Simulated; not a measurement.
# A Be vacancy in zincblende BeSe, 63 atoms, charge −2, part 2 of 2

unnamed code, PAW. The steps go on from the part before.

## 5. Single point with HSE06

Input file in.yaml:

```yaml
crystal:
  lattice:
    - [10.257643, 0.000000, 0.000000]
    - [0.000000, 10.257643, 0.000000]
    - [0.000000, 0.000000, 10.257643]
  atoms:
    - { symbol: Be, position: [0.000774, 0.999209, 0.999171] }
    - { symbol: Be, position: [0.001254, 0.002759, 0.500567] }
    - { symbol: Be, position: [0.001254, 0.500604, 0.002721] }
    - { symbol: Be, position: [0.998496, 0.499367, 0.499329] }
    - { symbol: Be, position: [0.508212, 0.996654, 0.996616] }
    - { symbol: Be, position: [0.498181, 0.995751, 0.500674] }
    - { symbol: Be, position: [0.498180, 0.500714, 0.995714] }
    - { symbol: Be, position: [0.252823, 0.249452, 0.000453] }
    - { symbol: Be, position: [0.255719, 0.256084, 0.502426] }
    - { symbol: Be, position: [0.255379, 0.747426, 0.993847] }
    - { symbol: Be, position: [0.243369, 0.756396, 0.493710] }
    - { symbol: Be, position: [0.752072, 0.248998, 0.000112] }
    - { symbol: Be, position: [0.745437, 0.252457, 0.495096] }
    - { symbol: Be, position: [0.745122, 0.753919, 0.996360] }
    - { symbol: Be, position: [0.752431, 0.749448, 0.499408] }
    - { symbol: Be, position: [0.252823, 0.000491, 0.249414] }
    - { symbol: Be, position: [0.255379, 0.993884, 0.747393] }
    - { symbol: Be, position: [0.255718, 0.502460, 0.256047] }
    - { symbol: Be, position: [0.243376, 0.493749, 0.756358] }
    - { symbol: Be, position: [0.752073, 0.000150, 0.248960] }
    - { symbol: Be, position: [0.745122, 0.996398, 0.753882] }
    - { symbol: Be, position: [0.745438, 0.495134, 0.252419] }
    - { symbol: Be, position: [0.752429, 0.499445, 0.749412] }
    - { symbol: Be, position: [0.001093, 0.250200, 0.250162] }
    - { symbol: Be, position: [0.001279, 0.246732, 0.749144] }
    - { symbol: Be, position: [0.001278, 0.749182, 0.246694] }
    - { symbol: Be, position: [0.998535, 0.749982, 0.749944] }
    - { symbol: Be, position: [0.508796, 0.253198, 0.253161] }
    - { symbol: Be, position: [0.498434, 0.253800, 0.748810] }
    - { symbol: Be, position: [0.498436, 0.748851, 0.253762] }
    - { symbol: Be, position: [0.438692, 0.624520, 0.624457] }
    - { symbol: Se, position: [0.126794, 0.125009, 0.124971] }
    - { symbol: Se, position: [0.131159, 0.125245, 0.625116] }
    - { symbol: Se, position: [0.131159, 0.625152, 0.125209] }
    - { symbol: Se, position: [0.122708, 0.624967, 0.624929] }
    - { symbol: Se, position: [0.627167, 0.125011, 0.124973] }
    - { symbol: Se, position: [0.623478, 0.125028, 0.624967] }
    - { symbol: Se, position: [0.623478, 0.625005, 0.124991] }
    - { symbol: Se, position: [0.643284, 0.626318, 0.626280] }
    - { symbol: Se, position: [0.377809, 0.375629, 0.126893] }
    - { symbol: Se, position: [0.376436, 0.386038, 0.629061] }
    - { symbol: Se, position: [0.377675, 0.874774, 0.123713] }
    - { symbol: Se, position: [0.376387, 0.864723, 0.621849] }
    - { symbol: Se, position: [0.876346, 0.375546, 0.125944] }
    - { symbol: Se, position: [0.877224, 0.371481, 0.624843] }
    - { symbol: Se, position: [0.876078, 0.874188, 0.123753] }
    - { symbol: Se, position: [0.877187, 0.878247, 0.625107] }
    - { symbol: Se, position: [0.377809, 0.126931, 0.375591] }
    - { symbol: Se, position: [0.377675, 0.123750, 0.874736] }
    - { symbol: Se, position: [0.376435, 0.629101, 0.385999] }
    - { symbol: Se, position: [0.376388, 0.621890, 0.864687] }
    - { symbol: Se, position: [0.876346, 0.125983, 0.375509] }
    - { symbol: Se, position: [0.876078, 0.123792, 0.874150] }
    - { symbol: Se, position: [0.877224, 0.624880, 0.371443] }
    - { symbol: Se, position: [0.877187, 0.625145, 0.878209] }
    - { symbol: Se, position: [0.127040, 0.375795, 0.375759] }
    - { symbol: Se, position: [0.121118, 0.371087, 0.879128] }
    - { symbol: Se, position: [0.121116, 0.879167, 0.371048] }
    - { symbol: Se, position: [0.126931, 0.874473, 0.874436] }
    - { symbol: Se, position: [0.622734, 0.378878, 0.378839] }
    - { symbol: Se, position: [0.627442, 0.374727, 0.875471] }
    - { symbol: Se, position: [0.627443, 0.875509, 0.374690] }
    - { symbol: Se, position: [0.621942, 0.871370, 0.871332] }
  symmetry: { detect: false }
kpoints:
  mp_grid: { grid: [1, 1, 1], shift: [0.25, 0.25, 0.25] }
hamiltonian:
  xc: hse06
total_charge: -2
scf:
  occupations: { method: fermi_dirac, width: 0.01 }
output:
  forces: true
  eigenvalues: true
  populations: true
  charged_corrections: { epsilon: 7 }
  eigenstates: { kpoints: [[0.25, 0.25, 0.25]], e_range: [-6.0, 6.0], localisation: true }
```

Launch:

```
dft run in.yaml --threads 8 --pin off --max-ram 118750MiB --runs-dir r --events-out ev --progress --plain --backend cuda --devices 0,
```

Standard output:

```text
Pseudopotentials: kind: paw
Functional definition: HSE06
  parameter a = 0.25
  parameter omega = 0.11/bohr
  exchange = pbe_x - a*pbe_x_sr(omega) + a*exact_x_sr(omega)
  correlation = pbe_c
Crystal: 63 atoms, lattice volume = 1079.301 Å³
Basis set: ecut = 420 eV, 21079 PW (Γ), exchange–correlation on 144×144×144 points (8 copies of the dense FFT grid, shifted against one another)
Bands: 351, of which v1, the nominal top of the filled ones, is band 288 counted from 1 (287 counted from 0)
Symmetry: 1 space group operations
k-points: 1
Non-local potential: Be, projectors of the file, l = 0: 2, l = 1: 2, l = 2: 1
Non-local potential: Se, projectors of the file, l = 0: 2, l = 1: 2, l = 2: 3, l = 3: 1
PAW form: soft (Blöchl's): semilocal exchange-correlation on the pseudo side does not see the compensation charge
PAW frozen core: Be, regenerated for the run's functional, and the local potential with it (the file was generated under x = pbe(κ = 0.804, μ = 0.2195149727645171), c = pbe(β = 0.06672455060314922))
PAW frozen core: Se, regenerated for the run's functional, and the local potential with it (the file was generated under x = pbe(κ = 0.804, μ = 0.2195149727645171), c = pbe(β = 0.06672455060314922))
PAW one-centre angular grid: Be, 110 points (default); XC on 64 Gauss nodes
PAW one-centre angular grid: Se, 590 points (default); XC on 64 Gauss nodes
Initial density: superposition of atomic densities (neutral atoms scaled as one to the charged cell's electrons: chi_scale 0, normalization atom), corrected by the library's trained network
Initial wavefunctions: pseudopotential atomic-orbital guess
Functional: x = pbe(κ = 0.804, μ = 0.2195149727645171), c = pbe(β = 0.06672455060314922), warm-up for x = pbe(κ = 0.804, μ = 0.2195149727645171) + 0.25 (exact − pbe) at short range (hse, ω = 0.20786987370883472 Å⁻¹), c = pbe(β = 0.06672455060314922); HSE06 as pw.x's `hse` composes it (authors' and Libxc's form: `xc: wpbeh`)
SCF iter   1: F=—  HF=-177918.174764 eV  |F-HF|=—  |Δ(HF+E_count)|=         —  Δρ=9.63e-3  dr2=1.22e0  ethr=1.77e-3  ⟨swp⟩=14.0  Hψ=1620  notcnv=0
preconditioner: auto → none  [insulator: Δε(μ)=2.412 eV  Ē_g=10.435 eV  σ=0.010 eV  W_gap=1.00  n_scr=256 (ndim 8)  ℏωp=18.1 eV  f_vac=0.010  D(μ)=0.00/eV (n_scr^D=0)]
SCF iter   2: F=—  HF=-177917.660409 eV  |F-HF|=—  |Δ(HF+E_count)|=   5.14e-1  Δρ=4.34e-3  dr2=2.10e-1  ethr=2.13e-4  ⟨swp⟩=13.0  Hψ=1004  notcnv=0  defer=3
SCF iter   3: F=—  HF=-177917.628159 eV  |F-HF|=—  |Δ(HF+E_count)|=   3.23e-2  Δρ=2.36e-3  dr2=1.73e-1  ethr=3.64e-5  ⟨swp⟩=8.0  Hψ=1071  notcnv=0  defer=3
iter 4 solved again at ethr=2.23e-6 eV; its pass at ethr=3.01e-5 eV (dr2=1.29e-2 eV) is discarded
SCF iter   4: F=—  HF=-177917.591082 eV  |F-HF|=—  |Δ(HF+E_count)|=   3.71e-2  Δρ=1.32e-3  dr2=1.52e-2  ethr=2.23e-6  ⟨swp⟩=7.0  Hψ=1931  notcnv=0  defer=44
eigensolver tolerance schedule calibrated: the retry pair's looser diagonalisation under-reported the residual by θ = 0.15 (0.14/decade); ethr = c·dr2/N_el runs at the constant in force after the calibration composes with the one it found (an armed cap, an earlier calibration), c = 5.4e-2
SCF iter   5: F=—  HF=-177917.585839 eV  |F-HF|=—  |Δ(HF+E_count)|=   5.24e-3  Δρ=3.75e-4  dr2=9.50e-4  ethr=1.41e-6  ⟨swp⟩=7.0  Hψ=909  notcnv=0  defer=4
SCF iter   6: F=-177917.585491 eV  HF=-177917.585760 eV  |F-HF|=2.69e-4  |Δ(HF+E_count)|=   7.86e-5  Δρ=9.24e-5  dr2=3.23e-4  ethr=8.84e-8  ⟨swp⟩=6.0  Hψ=1203  notcnv=0  defer=3
SCF 1 stopped early in 6 iterations: F = -177917.585491 eV  dr2 = 3.23e-4
Initial density: handed on by an earlier stage of this run
Initial wavefunctions: those handed on with the density
Functional: x = pbe(κ = 0.804, μ = 0.2195149727645171) + 0.25 (exact − pbe) at short range (hse, ω = 0.20786987370883472 Å⁻¹), c = pbe(β = 0.06672455060314922); HSE06 as pw.x's `hse` composes it (authors' and Libxc's form: `xc: wpbeh`)
Exchange kernel: α = 0.2500, screened, ω = 0.2079 Å⁻¹, Wigner–Seitz truncation, v(0) = 917.9080 eV·Å³, q-mesh 1×1×1, nearest image of the exchange supercell L = 10.26 Å, pair-density grid 40×40×40, without the augmentation charges, whose exchange is taken in its separable form (sized by the pseudopotential files, 72×72×72 at the most)
Frozen-core exchange: fock
SCF iter   1: F=—  HF=-177974.925027 eV  |F-HF|=—  |Δ(HF+E_count)|=         —  Δρ=3.40e-3  dr2=1.42e-1  ethr=5.62e-7  ⟨swp⟩=13.0  Hψ=1793  notcnv=0
preconditioner: auto → none  [insulator: Δε(μ)=3.323 eV  Ē_g=11.992 eV  σ=0.010 eV  W_gap=1.00  n_scr=256 (ndim 8)  ℏωp=18.1 eV  f_vac=0.009  D(μ)=0.00/eV (n_scr^D=0)]
SCF iter   2: F=—  HF=-177974.754874 eV  |F-HF|=—  |Δ(HF+E_count)|=   1.70e-1  Δρ=1.81e-3  dr2=5.26e-2  ethr=5.62e-7  ⟨swp⟩=5.0  Hψ=1457  notcnv=0
SCF iter   3: F=—  HF=-177974.752072 eV  |F-HF|=—  |Δ(HF+E_count)|=   2.80e-3  Δρ=8.99e-4  dr2=5.56e-2  ethr=5.62e-7  ⟨swp⟩=6.0  Hψ=1342  notcnv=0
SCF iter   4: F=—  HF=-177974.742044 eV  |F-HF|=—  |Δ(HF+E_count)|=   1.00e-2  Δρ=4.68e-4  dr2=6.61e-3  ethr=5.62e-7  ⟨swp⟩=6.0  Hψ=1081  notcnv=0
SCF iter   5: F=—  HF=-177974.848668 eV  |F-HF|=—  |Δ(HF+E_count)|=   1.07e-1  Δρ=4.32e-4  dr2=1.63e-3  ethr=7.82e-8  ⟨swp⟩=6.0  Hψ=1478  notcnv=0
SCF iter   6: F=—  HF=-177974.847802 eV  |F-HF|=—  |Δ(HF+E_count)|=   8.66e-4  Δρ=6.49e-5  dr2=1.21e-4  ethr=7.82e-8  ⟨swp⟩=3.0  Hψ=1045  notcnv=0
SCF iter   7: F=—  HF=-177974.847782 eV  |F-HF|=—  |Δ(HF+E_count)|=   1.98e-5  Δρ=2.86e-5  dr2=1.45e-4  ethr=8.94e-9  ⟨swp⟩=4.0  Hψ=763  notcnv=0
SCF iter   8: F=-177974.848941 eV  HF=-177974.848960 eV  |F-HF|=1.87e-5  |Δ(HF+E_count)|=   1.18e-3  Δρ=4.65e-5  dr2=2.90e-5  ethr=2.22e-9  ⟨swp⟩=6.0  Hψ=1411  notcnv=0
SCF 2 stopped early in 8 iterations: F = -177974.848941 eV  dr2 = 2.90e-5
  Residual-converged pass: ⟨swp⟩=3.0  Hψ=768  notcnv=0  max |occ|·‖R‖ = 6.1e-6 eV (tolerance 6.7e-6 eV)  dr2=2.90e-5  dr2_onsite=1.09e-5  max |Δocc| = 0.0e0
[... from here the SCF cycle lines were not kept, up to the last twenty ...]
hybrid outer 1: dexx = +1.155e-1 eV, tail = 5.36e-4 eV
SCF iter   1: F=—  HF=-177974.851964 eV  |F-HF|=—  |Δ(HF+E_count)|=         —  Δρ=3.70e-5  dr2=6.35e-6  ethr=4.66e-7  ⟨swp⟩=17.0  Hψ=866  notcnv=0
preconditioner: auto → none  [insulator: Δε(μ)=3.263 eV  Ē_g=11.978 eV  σ=0.010 eV  W_gap=1.00  n_scr=256 (ndim 8)  ℏωp=18.1 eV  f_vac=0.010  D(μ)=0.00/eV (n_scr^D=0)]
SCF iter   2: F=—  HF=-177974.851978 eV  |F-HF|=—  |Δ(HF+E_count)|=   1.46e-5  Δρ=2.41e-5  dr2=4.12e-6  ethr=5.19e-10  ⟨swp⟩=6.0  Hψ=1392  notcnv=0
SCF iter   3: F=—  HF=-177974.851977 eV  |F-HF|=—  |Δ(HF+E_count)|=   1.35e-6  Δρ=1.01e-5  dr2=5.97e-7  ethr=3.65e-10  ⟨swp⟩=3.0  Hψ=847  notcnv=0
SCF iter   4: F=—  HF=-177974.851977 eV  |F-HF|=—  |Δ(HF+E_count)|=   5.06e-9  Δρ=2.24e-6  dr2=2.41e-7  ethr=3.72e-11  ⟨swp⟩=5.0  Hψ=746  notcnv=0
SCF iter   5: F=—  HF=-177974.851978 eV  |F-HF|=—  |Δ(HF+E_count)|=   5.40e-7  Δρ=1.41e-6  dr2=2.23e-8  ethr=1.86e-11  ⟨swp⟩=7.0  Hψ=1137  notcnv=0  defer=3
SCF iter   6: F=-177974.851978 eV  HF=-177974.851978 eV  |F-HF|=2.07e-9  |Δ(HF+E_count)|=   8.50e-9  Δρ=5.99e-7  dr2=5.28e-9  ethr=3.45e-12 (applied; sched 1.97e-12)  ⟨swp⟩=4.0  Hψ=832  notcnv=0
SCF 3 converged in 6 iterations: F = -177974.851978 eV  dr2 = 5.28e-9
  Residual-converged pass: ⟨swp⟩=3.0  Hψ=608  notcnv=0  max |occ|·‖R‖ = 2.3e-6 eV (tolerance 2.5e-6 eV)  dr2=5.38e-9  dr2_onsite=1.12e-9  max |Δocc| = 0.0e0
hybrid outer 2: dexx = +7.618e-6 eV, tail = 3.93e-7 eV, Δε = 2.84e-3 eV (about 1.10e-4 eV left of the loop's levels), ΔF = 1.80e-3 eV/Å (tail 6.38e-4)
NSCF: frozen V_eff on 1 k-points
hybrid SCF converged: 2 outer / 14 inner (+6 warm-up), last move |dexx| = 7.62e-6 eV, tail = 3.93e-7 eV
Stability not checked: this state was not tested for a lower state beside it, because the functional holds exact exchange (a hybrid, or Hartree-Fock), whose exchange loop this test does not read (fock_operator; see scf.lower_state_search)
Free energy (F): -177974.851978 eV
Harris-Foulkes:  -177974.851978 eV  (|F-HF|=2.07e-9)
Internal energy: -177974.851978 eV  (E = F + TS)
E sigma→0 (E₀):  -177974.851978 eV
Fermi energy:    8.442779 eV
--- Per-component energies (eV) ---
  E_band       = -13862.243281
  E_kinetic    = 4443.008455
  E_local      = -80503.668891  (includes V_loc(G=0)·N_el)
  E_nonlocal   = -18971.383907
  E_hartree    = 39799.679837
  E_xc         = -3208.118308
  E_vxc        = -3078.138429  (∫ρ·V_xc dr)
  E_exx        = -2278.092821  (= α·E_x^exact, valence–valence)
  E_paw        = -61471.595106  (= ΣΔE_a)
  E_vpaw       = 9204.773874  (= ΣTr[D̂ρ^β])
  E_aug_tail   = -0.018126  (compensation charges beyond the density's cutoff)
  E_ewald      = -55750.126182
  E_core_change = -34.536935  (= ΣΔE_core)
  E_smearing   = -0.000000  (= −TS)
  E_closure    = 0.000007  (closes the sum)
  E_deformation_potential = -27.604754  (in the stress; not in F)
  Σ components = -177974.851978   (vs F -177974.851978, Δ=0.00e0)
--- Forces (eV/Å), atoms counted from 1 ---
  atom   1  Be     0.00203512     0.00248111     0.00244594
  atom   2  Be    -0.00217137     0.00252629     0.00400734
  atom   3  Be    -0.00211200     0.00402281     0.00249449
  atom   4  Be     0.00819110     0.00323560     0.00328562
  atom   5  Be     0.00757482    -0.01328146    -0.01323423
  atom   6  Be     0.01087367    -0.00497862     0.01354423
  atom   7  Be     0.01088632     0.01350718    -0.00506818
  atom   8  Be     0.00763229    -0.00056043     0.00589520
  atom   9  Be     0.01099119     0.01250282     0.00119532
  atom  10  Be     0.01375897     0.00515905    -0.00582365
  atom  11  Be     0.02977758     0.00670150    -0.00031213
  atom  12  Be    -0.00960389     0.00696410     0.00167830
  atom  13  Be    -0.01828565     0.01726640     0.00272088
  atom  14  Be    -0.01942147     0.00664436    -0.00853940
  atom  15  Be     0.00667940     0.00143570     0.00463836
  atom  16  Be     0.00765653     0.00590825    -0.00056877
  atom  17  Be     0.01373662    -0.00588658     0.00498048
  atom  18  Be     0.01099193     0.00123406     0.01250128
  atom  19  Be     0.02960552    -0.00025165     0.00671059
  atom  20  Be    -0.00963019     0.00171081     0.00698160
  atom  21  Be    -0.01938247    -0.00853104     0.00659182
  atom  22  Be    -0.01831137     0.00269509     0.01720924
  atom  23  Be     0.00672586     0.00464938     0.00135135
  atom  24  Be     0.00164596     0.00459727     0.00461961
  atom  25  Be    -0.00224879     0.00496348     0.00277003
  atom  26  Be    -0.00223236     0.00271222     0.00492479
  atom  27  Be     0.00882204     0.00475932     0.00473249
  atom  28  Be     0.00440280     0.01869029     0.01861155
  atom  29  Be     0.01067686     0.01354341    -0.00289496
  atom  30  Be     0.01061338    -0.00296282     0.01352565
  atom  31  Be     0.14140795    -0.00257829    -0.00243446
  atom  32  Se    -0.00539930    -0.00236063    -0.00226711
  atom  33  Se    -0.01559932    -0.00364114    -0.00348754
  atom  34  Se    -0.01567906    -0.00333020    -0.00350838
  atom  35  Se    -0.03231786    -0.00109641    -0.00116172
  atom  36  Se     0.02231354    -0.00066514    -0.00052112
  atom  37  Se    -0.00525821    -0.00387357    -0.00401952
  atom  38  Se    -0.00520847    -0.00387161    -0.00378791
  atom  39  Se    -0.06227108    -0.00542884    -0.00560833
  atom  40  Se    -0.01610972    -0.00369562    -0.01864869
  atom  41  Se    -0.06267992    -0.04825895     0.04999149
  atom  42  Se    -0.01532241    -0.00414354     0.00926142
  atom  43  Se    -0.06580262     0.03985286    -0.06443797
  atom  44  Se     0.00256489    -0.01265730    -0.00352477
  atom  45  Se     0.00389239     0.00986477     0.00368507
  atom  46  Se     0.00547692     0.00882746    -0.00082729
  atom  47  Se     0.00765988    -0.00995912    -0.01383485
  atom  48  Se    -0.01613936    -0.01881018    -0.00358879
  atom  49  Se    -0.01527610     0.00925639    -0.00411387
  atom  50  Se    -0.06271196     0.05018766    -0.04816533
  atom  51  Se    -0.06574753    -0.06437207     0.03981074
  atom  52  Se     0.00256422    -0.00370372    -0.01270331
  atom  53  Se     0.00549670    -0.00099792     0.00884731
  atom  54  Se     0.00395714     0.00385936     0.00985679
  atom  55  Se     0.00764695    -0.01377267    -0.00994772
  atom  56  Se    -0.00812093    -0.00413485    -0.00414791
  atom  57  Se     0.01386170     0.00644594    -0.01179362
  atom  58  Se     0.01386488    -0.01178378     0.00645786
  atom  59  Se    -0.00777030    -0.00457281    -0.00447019
  atom  60  Se     0.06897590    -0.08501863    -0.08491629
  atom  61  Se    -0.00273388    -0.00974208     0.00146383
  atom  62  Se    -0.00259451     0.00141160    -0.00978475
  atom  63  Se     0.07319460     0.08134226     0.08136438
  max |Σ_I F_I| component: 3.71e-5 eV/Å
--- Charged-cell corrections in eV (Makov–Payne, q = -2.000 e, ε = 7.000) ---
  F (periodic)     = -177974.851978  (uncorrected; the corrections below are reported, never added to it)
  E_corr1          = +1.137997  (monopole, q²α_M/2εL)
  F Makov-Payne    = -177973.713981  (F + E_corr1; no measured alignment; for a localised charge, not one spread in a band: unchecked)
--- Band table (eV) ---
  k-point 0: bands = [... 276 lower levels ..., "5.3252", "5.3660", "5.4863", "5.5271", "5.5333", "5.7237", "5.8019", "6.0668", "6.0673", "6.3040", "6.4099", "6.8113", "10.0743", "10.4701", "10.4974", "10.9178", "11.1679", "11.1834", "11.5318", "11.5490", "11.7475", "11.8132", "11.8660", "11.9391", ... 51 higher levels ...]
--- Löwdin populations: 63 sites ---
  site symbol       q [e]
     0     Be      0.6097
     1     Be      0.6106
     2     Be      0.6106
     3     Be      0.6093
     4     Be      0.6135
     5     Be      0.6114
     6     Be      0.6114
     7     Be      0.6111
     8     Be      0.6123
     9     Be      0.6114
    10     Be      0.6148
    11     Be      0.6093
    12     Be      0.6113
    13     Be      0.6111
    14     Be      0.6017
    15     Be      0.6111
    16     Be      0.6114
    17     Be      0.6123
    18     Be      0.6148
    19     Be      0.6093
    20     Be      0.6111
    21     Be      0.6113
    22     Be      0.6017
    23     Be      0.6096
    24     Be      0.6092
    25     Be      0.6092
    26     Be      0.6093
    27     Be      0.6141
    28     Be      0.6108
    29     Be      0.6108
    30     Be      0.5950
    31     Se     17.0913
    32     Se     17.0831
    33     Se     17.0831
    34     Se     17.0924
    35     Se     17.0847
    36     Se     17.0886
    37     Se     17.0886
    38     Se     17.1710
    39     Se     17.0861
    40     Se     17.0817
    41     Se     17.0860
    42     Se     17.0829
    43     Se     17.0867
    44     Se     17.0849
    45     Se     17.0875
    46     Se     17.0852
    47     Se     17.0861
    48     Se     17.0860
    49     Se     17.0817
    50     Se     17.0829
    51     Se     17.0867
    52     Se     17.0875
    53     Se     17.0849
    54     Se     17.0852
    55     Se     17.0905
    56     Se     17.0844
    57     Se     17.0844
    58     Se     17.0903
    59     Se     17.1057
    60     Se     17.0886
    61     Se     17.0886
    62     Se     17.1054
  spilling = 0.017721 (of n_electrons = 576.000000)
```

Wall time 25 s (1 × NVIDIA GB300 Max-Q with 8 threads of Arm Neoverse-V2, shared host); peak host memory 3.8 GiB.

Top filled level 6.811 eV, lowest empty level 10.074 eV: 3.26 eV apart at the single k point (¼, ¼, ¼).

The states next to the gap (eigenstates.tsv), from the top filled level:

| level (eV) | spin | filling | atoms sharing it | main element | its share | largest atom |
| --- | --- | --- | --- | --- | --- | --- |
| -0.51 | both | 2.00 | 36.8 | Se | 0.77 | – |
| -0.40 | both | 2.00 | 13.1 | Se | 0.80 | Se60 (0.21) |
| 0.00 | both | 2.00 | 4.8 | Se | 0.83 | Se39 (0.43) |
| 3.26 | both | 0.00 | 21.7 | Be | 0.64 | Be31 (0.18) |
| 3.66 | both | 0.00 | 55.2 | Be | 0.62 | – |
| 3.69 | both | 0.00 | 57.1 | Be | 0.62 | – |

## 6. Outcome

This closing draws on all 2 parts.

```
                   level         time  top filled to lowest empty (eV)
      PBEsol, relaxation  4.5 s (GPU)                             2.79
                   HSE06   25 s (GPU)                             3.79
HSE06, at the band's top   25 s (GPU)                             3.26
```

```
                   quantity                             value
                 relaxation  4 recorded steps, 0.56 eV gained
              largest shift                     0.11 Å (Be28)
barrier forwards, backwards                     1.49, 1.49 eV
                       jump                      Be by 3.52 Å
            band iterations                                 9
    top less start by HSE06                           1.65 eV
```

**What this shows.** The relaxation lowers the energy by 0.56 eV; the largest shift is 0.11 Å (Be28). The PBEsol barrier is 1.49 eV forwards and 1.49 eV back, about 58 times kT at 300 K, without charge corrections. The cell's size and k points aren't converged for it. The top is a first-order saddle. On the same two geometries HSE06 gives 1.65 eV. At the same k points, PBEsol gives a spacing 1.00 eV smaller than the 3.79 eV of HSE06. In a defect cell this spacing can involve defect levels, so it need not be the gap. No spin–orbit coupling is included; with elements this heavy it would shift the edges.
